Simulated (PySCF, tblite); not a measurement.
# C3H7BrCl2Si2: geometry, infrared bands and NMR shifts

Wanted: the infrared bands and NMR shifts of C3H7BrCl2Si2 (`ClC[Si@@H]1C[SiH2][C@@]1(Cl)Br`), by calculation.

Programs: tblite 0.8.0 and PySCF 2.14.0, with density-fitted response routines of our own. Each step states its level of theory. These are calculated values for one molecule in the gas phase, unless marked as measured. Atoms count from 0, in the outputs and in this text.

### 1 Starting geometry

15 atoms, charge 0, multiplicity 1; geometry from: force field or distance geometry start.

Bonds of the start (Å): Cl0–C1 1.78, C1–Si2 1.85, Si2–C3 1.87, C3–Si4 1.85, Si4–C5 1.84, C5–Cl6 1.77, C5–Br7 1.92, C5–Si2 1.87, C1–H8 1.10, C1–H9 1.10, Si2–H10 1.46, C3–H11 1.09, C3–H12 1.11, Si4–H13 1.45, Si4–H14 1.47.

### 2 Optimising the geometry with GFN2-xTB

Job settings and geometry (Å):

```
{"job": {"kind": "relax", "xc": "GFN2-xTB", "basis": "xTB"}, "charge": 0, "multiplicity": 1}
Cl     2.931300    -1.439100     1.069700
C      2.066000     0.028000     0.537600
Si     0.258500    -0.276900     0.819100
C     -0.420500    -1.241100    -0.634600
Si    -1.538900     0.165600    -1.061000
C     -0.834000     1.154300     0.327100
Cl     0.092100     2.528500    -0.299900
Br    -2.181400     1.664900     1.591100
H      2.419600     0.910500     1.092700
H      2.193600     0.142900    -0.553900
H     -0.132300    -0.761700     2.135400
H      0.305200    -1.404200    -1.437000
H     -0.912100    -2.192900    -0.344200
H     -2.961800    -0.063100    -0.895000
H     -1.289800     0.792200    -2.368900
```

Command:

```sh
$ OMP_NUM_THREADS=1 python probes_run.py task.json out
```

This one command runs all jobs of the session in turn.

Standard output:

```text
step      E/eV     max force
  0    -723.01275    3.314
  1    -723.22485    1.005
  2    -723.30861    0.663
  3    -723.39102    0.479
  4    -723.42522    0.457
  5    -723.44500    0.356
  6    -723.45833    0.275
  7    -723.46721    0.250
  8    -723.47401    0.218
  9    -723.47939    0.198
 10    -723.48392    0.204
 11    -723.48843    0.199
 12    -723.49226    0.166
 13    -723.49506    0.120
 14    -723.49733    0.134
 15    -723.49956    0.152
 16    -723.50186    0.124
 17    -723.50421    0.106
 18    -723.50633    0.120
 19    -723.50792    0.112
 20    -723.50899    0.092
 21    -723.50978    0.072
 22    -723.51063    0.079
 23    -723.51181    0.124
 24    -723.51321    0.120
 25    -723.51440    0.103
 26    -723.51525    0.085
 27    -723.51599    0.095
 28    -723.51679    0.119
 29    -723.51766    0.094
 30    -723.51840    0.090
 31    -723.51893    0.068
 32    -723.51928    0.044
 33    -723.51951    0.036
 34    -723.51969    0.039
 35    -723.51989    0.042
 36    -723.52012    0.042
 37    -723.52032    0.035
 38    -723.52046    0.029
 39    -723.52055    0.025
 40    -723.52065    0.033
 41    -723.52079    0.038
 42    -723.52097    0.044
 43    -723.52114    0.039
 44    -723.52125    0.023
 45    -723.52132    0.022
 46    -723.52139    0.022
 47    -723.52150    0.028
 48    -723.52162    0.037
 49    -723.52175    0.034
 50    -723.52189    0.037
 51    -723.52206    0.038
 52    -723.52231    0.041
 53    -723.52265    0.063
 54    -723.52303    0.060
 55    -723.52334    0.035
 56    -723.52357    0.042
 57    -723.52380    0.046
 58    -723.52410    0.064
 59    -723.52443    0.058
 60    -723.52469    0.034
 61    -723.52483    0.026
 62    -723.52491    0.026
 63    -723.52501    0.029
 64    -723.52514    0.032
 65    -723.52530    0.029
 66    -723.52546    0.027
 67    -723.52556    0.034
 68    -723.52560    0.020
 69    -723.52569    0.019
 70    -723.52578    0.020
 71    -723.52589    0.023
 72    -723.52598    0.022
 73    -723.52608    0.017
 74    -723.52615    0.023
 75    -723.52622    0.025
 76    -723.52632    0.022
 77    -723.52642    0.022
 78    -723.52649    0.020
 79    -723.52654    0.018
 80    -723.52658    0.017
 81    -723.52663    0.018
 82    -723.52668    0.018
 83    -723.52674    0.019
 84    -723.52684    0.027
 85    -723.52695    0.030
 86    -723.52705    0.022
 87    -723.52713    0.018
 88    -723.52718    0.016
 89    -723.52723    0.018
 90    -723.52732    0.031
 91    -723.52745    0.042
 92    -723.52764    0.042
 93    -723.52780    0.028
 94    -723.52788    0.016
 95    -723.52791    0.013
 96    -723.52794    0.018
 97    -723.52798    0.018
 98    -723.52803    0.018
 99    -723.52807    0.016
100    -723.52810    0.017
101    -723.52813    0.016
102    -723.52817    0.022
103    -723.52822    0.022
104    -723.52826    0.016
105    -723.52829    0.014
106    -723.52833    0.018
107    -723.52839    0.028
108    -723.52849    0.035
109    -723.52860    0.030
110    -723.52871    0.028
111    -723.52881    0.029
112    -723.52892    0.029
113    -723.52909    0.036
114    -723.52927    0.030
115    -723.52940    0.020
116    -723.52946    0.021
117    -723.52950    0.023
118    -723.52959    0.025
119    -723.52977    0.029
120    -723.53007    0.039
121    -723.53035    0.038
122    -723.53051    0.030
123    -723.53059    0.021
124    -723.53066    0.019
125    -723.53075    0.027
126    -723.53083    0.026
127    -723.53090    0.019
128    -723.53094    0.018
129    -723.53097    0.015
130    -723.53101    0.015
131    -723.53103    0.015
132    -723.53105    0.011
133    -723.53106    0.006
```

Step by step: (not every step is listed)

```csv
step,energy from step 0 (eV),largest force (eV/Å)
0,0.0000,3.3142
1,-0.2121,1.0049
2,-0.2959,0.6633
3,-0.3783,0.4795
4,-0.4125,0.4573
5,-0.4323,0.3564
6,-0.4456,0.2749
7,-0.4545,0.2496
8,-0.4613,0.2184
20,-0.4962,0.0916
32,-0.5065,0.0439
44,-0.5085,0.0228
56,-0.5108,0.0419
68,-0.5129,0.0197
80,-0.5138,0.0174
92,-0.5149,0.0422
104,-0.5155,0.0162
116,-0.5167,0.0208
128,-0.5182,0.0180
129,-0.5182,0.0149
130,-0.5183,0.0148
131,-0.5183,0.0154
132,-0.5183,0.0110
133,-0.5183,0.0065
```

Distances of close pairs at the start and the end, largest changes first:

```csv
bond,before (Å),after (Å),change (Å)
Si4–C5,1.844,1.950,+0.105
Si2–C5,1.867,1.945,+0.078
C3–Si4,1.847,1.922,+0.075
C5–Br7,1.917,1.982,+0.065
C1–Si2,1.855,1.903,+0.049
Si2–C3,1.872,1.918,+0.046
C3–H12,1.110,1.087,-0.023
C1–H9,1.105,1.087,-0.018
```

The final coordinates are the input of the step that follows.

### 3 Vibrational analysis with GFN2-xTB

Job settings and geometry (Å):

```
{"job": {"kind": "ir", "xc": "GFN2-xTB", "basis": "xTB"}, "charge": 0, "multiplicity": 1}
Cl     3.024274    -1.430052     0.626036
C      2.105936     0.092485     0.481165
Si     0.286599    -0.299320     0.880138
C     -0.574267    -1.318225    -0.497906
Si    -1.513133     0.178322    -1.254522
C     -0.851932     1.163799     0.292425
Cl    -0.066930     2.734760    -0.019234
Br    -2.313618     1.426422     1.604708
H      2.556278     0.798933     1.173284
H      2.253533     0.456964    -0.532468
H      0.124262    -0.692873     2.276016
H      0.101197    -1.827133    -1.179447
H     -1.242278    -2.079522    -0.104482
H     -2.966170     0.083614    -1.291204
H     -0.928165     0.719814    -2.476420
```

Standard output:

```text
mode    cm-1     km/mol
  1      28.3      2.53
  2      42.3      2.40
  3      59.9      2.56
  4     113.9      0.84
  5     129.1      0.06
  6     138.6      0.37
  7     178.9      3.73
  8     205.7      3.44
  9     238.2      6.56
 10     298.2      0.73
 11     388.9      4.46
 12     441.7     20.82
 13     472.8      6.35
 14     522.9     20.92
 15     590.0     12.38
 16     602.2     17.24
 17     619.5     93.75
 18     647.1     79.15
 19     686.2     29.20
 20     688.5     95.85
 21     710.5     79.06
 22     735.6     43.92
 23     741.8    245.36
 24     757.4    244.19
 25     788.7    144.31
 26     842.4     42.86
 27     928.1      8.88
 28    1077.7      8.25
 29    1083.6     79.82
 30    1181.0      2.49
 31    1420.5      8.47
 32    1441.0      9.22
 33    2305.0     67.31
 34    2310.9    382.25
 35    2330.2    204.10
 36    2997.4      7.30
 37    3003.8      1.95
 38    3018.6     13.15
 39    3027.0      0.98
```

The strongest bands and the atoms that carry them (share of the mass-weighted mode):

```csv
cm⁻¹,km/mol,atoms
620,93.8,"H13 25 %, H10 16 %, C3 13 %, H11 11 %"
688,95.8,"C1 22 %, C5 15 %, C3 11 %"
742,245.4,"H13 38 %, H14 35 %"
757,244.2,"C1 26 %, C3 14 %, Si2 11 %, H9 11 %"
789,144.3,"Si2 26 %, C1 22 %, C5 13 %, C3 12 %"
1084,79.8,"H12 30 %, H11 28 %, C3 19 %, H8 11 %"
2311,382.2,"H10 68 %, H14 28 %"
2330,204.1,H13 95 %
```

### 4 NMR shieldings: PBE0/pcSseg-1

Same as in step 3 but for these lines:

```diff
@@ -1,2 +1,2 @@
-{"job": {"kind": "ir", "xc": "GFN2-xTB", "basis": "xTB"}, "charge": 0, "multiplicity": 1}
+{"job": {"kind": "nmr", "xc": "PBE0", "basis": "pcSseg-1"}, "charge": 0, "multiplicity": 1}
 Cl     3.024274    -1.430052     0.626036
```

Level: GIAO PBE0/pcSseg-1 NMR shielding, non-relativistic, gas phase.

Standard output:

```text
coarse grid: 65632 points
cycle   1  E = -4190.6773956303  dE = -5.178e-01  |g| = 7.958e-01  |ddm| = 3.838e+00
cycle   2  E = -4190.6532859310  dE =  2.411e-02  |g| = 6.270e-01  |ddm| = 9.432e-01
cycle   3  E = -4190.7171992478  dE = -6.391e-02  |g| = 2.556e-01  |ddm| = 7.509e-01
cycle   4  E = -4190.7331459674  dE = -1.595e-02  |g| = 7.482e-02  |ddm| = 2.805e-01
cycle   5  E = -4190.7342840200  dE = -1.138e-03  |g| = 1.741e-02  |ddm| = 8.003e-02
cycle   6  E = -4190.7343670842  dE = -8.306e-05  |g| = 3.646e-03  |ddm| = 2.247e-02
cycle   7  E = -4190.7343702375  dE = -3.153e-06  |g| = 1.094e-03  |ddm| = 5.306e-03
final grid: 131648 points
cycle   8  E = -4190.7343975577  dE =  1.176e-07  |g| = 1.397e-03  |ddm| = 3.726e-03
cycle   9  E = -4190.7343971761  dE =  3.816e-07  |g| = 1.913e-03  |ddm| = 4.127e-03
cycle  10  E = -4190.7343980465  dE = -8.704e-07  |g| = 1.918e-04  |ddm| = 2.272e-03
cycle  11  E = -4190.7343980560  dE = -9.408e-09  |g| = 3.764e-05  |ddm| = 2.227e-04
cycle  12  E = -4190.7343980563  dE = -3.547e-10  |g| = 1.033e-05  |ddm| = 4.031e-05
converged SCF energy = -4190.7343980563

GIAO shielding tensors (ppm)
atom      isotropic    diamagn.    paramagn.     s11        s22        s33       span
  0 Cl     964.279    1144.753    -180.474    848.654    935.523   1108.658    260.004
  1 C      155.351     251.611     -96.259    134.876    140.696    190.483     55.608
  2 Si     341.337     878.136    -536.799    310.637    335.868    377.505     66.867
  3 C      193.005     256.847     -63.843    175.087    197.008    206.919     31.831
  4 Si     349.339     878.886    -529.547    306.162    336.816    405.038     98.876
  5 C      106.051     254.001    -147.950     73.151    111.299    133.702     60.551
  6 Cl     701.343    1146.410    -445.067    478.395    674.681    950.952    472.557
  7 Br    1876.646    3121.312   -1244.666   1220.321   1580.583   2829.034   1608.712
  8 H       28.192      28.568      -0.376     21.374     28.908     34.294     12.920
  9 H       28.473      30.191      -1.718     22.435     28.553     34.432     11.997
 10 H       26.576      27.914      -1.337     22.340     26.707     30.683      8.343
 11 H       30.984      30.142       0.842     25.952     28.529     38.471     12.519
 12 H       30.738      29.471       1.268     26.302     27.642     38.271     11.969
 13 H       26.587      28.601      -2.014     22.611     25.509     31.642      9.030
 14 H       26.592      28.668      -2.076     23.829     24.516     31.431      7.602
```

It took 88 s on 1 thread of Arm Neoverse V1, shared host; peak memory 0.97 GiB.

The references, computed at this level on geometries of the same kind, shield at (ppm): 1H TMS 31.72, 13C TMS 186.9, 29Si TMS 349.2, 35Cl HCl 950, 79Br HBr 2622. Their shielding less the atom's gives the shift. The references are single molecules in the gas phase.

```csv
atoms,environment,σ (ppm),δ (ppm),δ scaled to CDCl3
C5,fully substituted sp3 carbon bonded to Br and Cl and 2 Si,106.1,80.9,62.2
C1,sp3 CH2 bonded to Cl and Si,155.4,31.6,28.9
C3,sp3 CH2 bonded to 2 Si,193.0,-6.1,-7.8
H10,"hydrogen on a silicon bonded to 3 C, in a 4-membered ring",26.58,5.14,–
H13,"hydrogen on a silicon bonded to 2 C, in a 4-membered ring",26.59,5.13,–
H14,"hydrogen on a silicon bonded to 2 C, in a 4-membered ring",26.59,5.12,–
H8,hydrogen on an sp3 CH2 bonded to Cl and Si,28.19,3.52,3.43
H9,hydrogen on an sp3 CH2 bonded to Cl and Si,28.47,3.24,3.16
H12,hydrogen on an sp3 CH2 bonded to 2 Si,30.74,0.98,1.03
H11,hydrogen on an sp3 CH2 bonded to 2 Si,30.98,0.73,0.80
Cl6,chlorine bonded to C,701,248,–
Cl0,chlorine bonded to C,964,-15,–
Si2,"silicon bonded to 3 C, H, in a 4-membered ring",341.3,7.8,–
Si4,"silicon bonded to 2 C, 2 H, in a 4-membered ring",349.3,-0.2,–
Br7,bromine bonded to C,1877,745,–
```

The scaled column applies a straight-line fit of computed shieldings to shifts measured in CDCl3, with any fitted terms for Cl, Br or S neighbours (root-mean-square error 0.16 ppm for H, 1.9 ppm for C).

The run also stored atomic charges by several schemes (e):

```csv
atoms,Mulliken,IAO,Hirshfeld,ESP fit
Cl0,-0.17,-0.09,-0.06,-0.12
C1,-0.50,-0.53,-0.13,-0.49
Si2,0.99,0.93,0.34,0.78
C3,-0.83,-0.83,-0.25,-0.86
Si4,0.76,0.78,0.34,0.74
C5,-0.76,-0.55,-0.12,-0.57
Cl6,-0.04,-0.07,-0.06,-0.03
Br7,-0.07,-0.05,-0.04,-0.01
```

Mayer bond orders: Cl0–C1 0.95, C1–Si2 0.86, Si2–C3 0.92, C3–Si4 0.91, Si4–C5 0.74, C5–Cl6 0.98, C5–Br7 0.99, C5–Si2 0.69.

Ring of atoms Si2, C3, Si4, C5: NICS(0) -2.6, NICS(1) -1.9, NICS(1)zz 3.4 ppm (means of both faces).

### 5 Summary of results

```
                                 quantity                                         value
strongest single infrared mode (GFN2-xTB)                         2311 cm⁻¹, 382 km/mol
             zero-point energy (GFN2-xTB)                                 54.0 kcal/mol
   13C shifts against TMS (PBE0/pcSseg-1)                          80.9, 31.6, -6.1 ppm
    1H shifts against TMS (PBE0/pcSseg-1)  5.14, 5.13, 5.12, 3.52, 3.24, 0.98, 0.73 ppm
  35Cl shifts against HCl (PBE0/pcSseg-1)                                  248, -15 ppm
  29Si shifts against TMS (PBE0/pcSseg-1)                                 7.8, -0.2 ppm
  79Br shifts against HBr (PBE0/pcSseg-1)                                       745 ppm
```

In words: The optimisation took 133 steps and gained 0.518 eV; among the close pairs (by a distance rule), Si4–C5 changed most, from 1.844 to 1.950 Å. All 39 modes are real, so the xTB geometry is a minimum. The strongest single mode, at 2311 cm⁻¹, moves mainly H10. Unscaled tight-binding wavenumbers are off by several per cent, some by more. Its intensities can rank the bands wrongly. C5 stands next to heavy halogen, whose spin-orbit shielding this run leaves out, so the computed shift lies too far downfield, most of all for carbon beside Br or I. The most deshielded carbon is C5 (fully substituted sp3 carbon bonded to Br and Cl and 2 Si), at 80.9 ppm: pulled downfield by the heteroatom. At PBE0/pcSseg-1: The largest span, 1609 ppm, is at Br7, where the paramagnetic term is -1245 ppm. Spin-orbit coupling is left out, which matters for shieldings and couplings at and beside the heavy atoms.
